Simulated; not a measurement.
# Si4Mo2Ru: the cost of one run

Method: DFT PBEsol, scalar-relativistic, plane waves, PAW.

4 further runs of the same task are left out: 1 that didn't finish, 3 set aside as unsound or not needed.

### Step 1. The structure to begin with

It takes space group P4mm (No. 99, tetragonal). Conventional cell: a = 3.190 Å, b = 3.190 Å, c = 23.491 Å, α = 90.00°, β = 90.00°, γ = 90.00°. Si (site symmetry 4mm) has 1 Si at 2.58 Å and 4 Mo at 2.60 Å as nearest neighbours. Mo (site symmetry 4mm) has 9 Si at 2.55 to 2.60 Å as nearest neighbours. Si (site symmetry 4mm) has 5 Mo at 2.56 to 2.60 Å and 5 Si at 2.58 Å as nearest neighbours. Around Si (site symmetry 4mm) lie 5 Si at 2.50 to 2.58 Å and 5 Mo at 2.55 to 2.61 Å. Mo (site symmetry 4mm) has 9 Si at 2.55 to 2.61 Å as nearest neighbours. Si (site symmetry 4mm) is surrounded by 1 Si at 2.50 Å and 4 Mo at 2.55 Å.

Structure file:

```
CELL_PARAMETERS angstrom
3.19007 0.00000 0.00000
0.00000 3.19007 0.00000
0.00000 0.00000 23.49082
ATOMIC_POSITIONS crystal
Si 0.00000 0.00000 0.36184
Mo 0.50000 0.50000 0.41676
Si 0.00000 0.00000 0.47168
Si 0.50000 0.50000 0.52523
Mo 0.00000 0.00000 0.58079
Si 0.50000 0.50000 0.63164
```

Planes are indexed in the bulk's conventional cell (I4/mmm (No. 139)), a = 3.190 Å, b = 3.190 Å, c = 7.821 Å, α = 90.00°, β = 90.00°, γ = 90.00°.

This (001) slab, 6.5 Å thick as cut, with 17 Å of vacuum; its outer planes are Si (top) and Si (bottom), was relaxed beforehand with its lower half held: -12281.2105 eV, work function 4.47 eV (top face), 4.58 eV (bottom face), dipole along +c 0.006 e·Å per cell.

### Step 2. Height changed by +0.30 Å

The adatom is now moved up and down over its best place, with everything held.

The cell repeats along c, and a dipole correction in the vacuum removes the field between the copies.

The input, input.yaml:

```yaml
crystal:
  lattice:
    - [3.190070171, 0.0, 0.0]
    - [0.0, 3.190070171, 0.0]
    - [0.0, 0.0, 25.4908154053]
  atoms:
    - { symbol: Si, position: [0.0, 0.0, 0.3334534367] }
    - { symbol: Mo, position: [0.5, 0.5, 0.3840623199] }
    - { symbol: Si, position: [0.0, 0.0, 0.4346712031] }
    - { symbol: Si, position: [0.5, 0.5, 0.4840219205] }
    - { symbol: Mo, position: [0.0, 0.0, 0.5352171665] }
    - { symbol: Si, position: [0.5, 0.5, 0.5820857083] }
    - { symbol: Ru, position: [0.5, 0.75, 0.6723647428], spin: 4.0 }
basis:
  ecutwfc: 420
kpoints:
  mp_grid: { grid: [9, 9, 1] }
hamiltonian:
  xc: pbesol
scf:
  occupations: { method: gaussian, width: 0.1 }
output:
  forces: true
  stress: true
  eigenvalues: true
  populations: true
  write_density: true
  write_potential: true
  elf: true
  volumetric_format: npy
magnetization:
  spin_polarized: true
efield:
  axis: 3
  dipole_correction: true
  ramp_width: 0.04
```

Launch:

```sh
$ dft run input.yaml --threads 1 --pin off --max-ram 2560MiB --backend cpu --events-out ev --progress --plain --runs-dir out
```

Q: Estimate wall time and peak memory on 1 thread of Intel Xeon Platinum 8259CL at 2.50GHz (Skylake/Cascade Lake), shared host.

About 2.2 min, with a peak of 0.77 GiB.
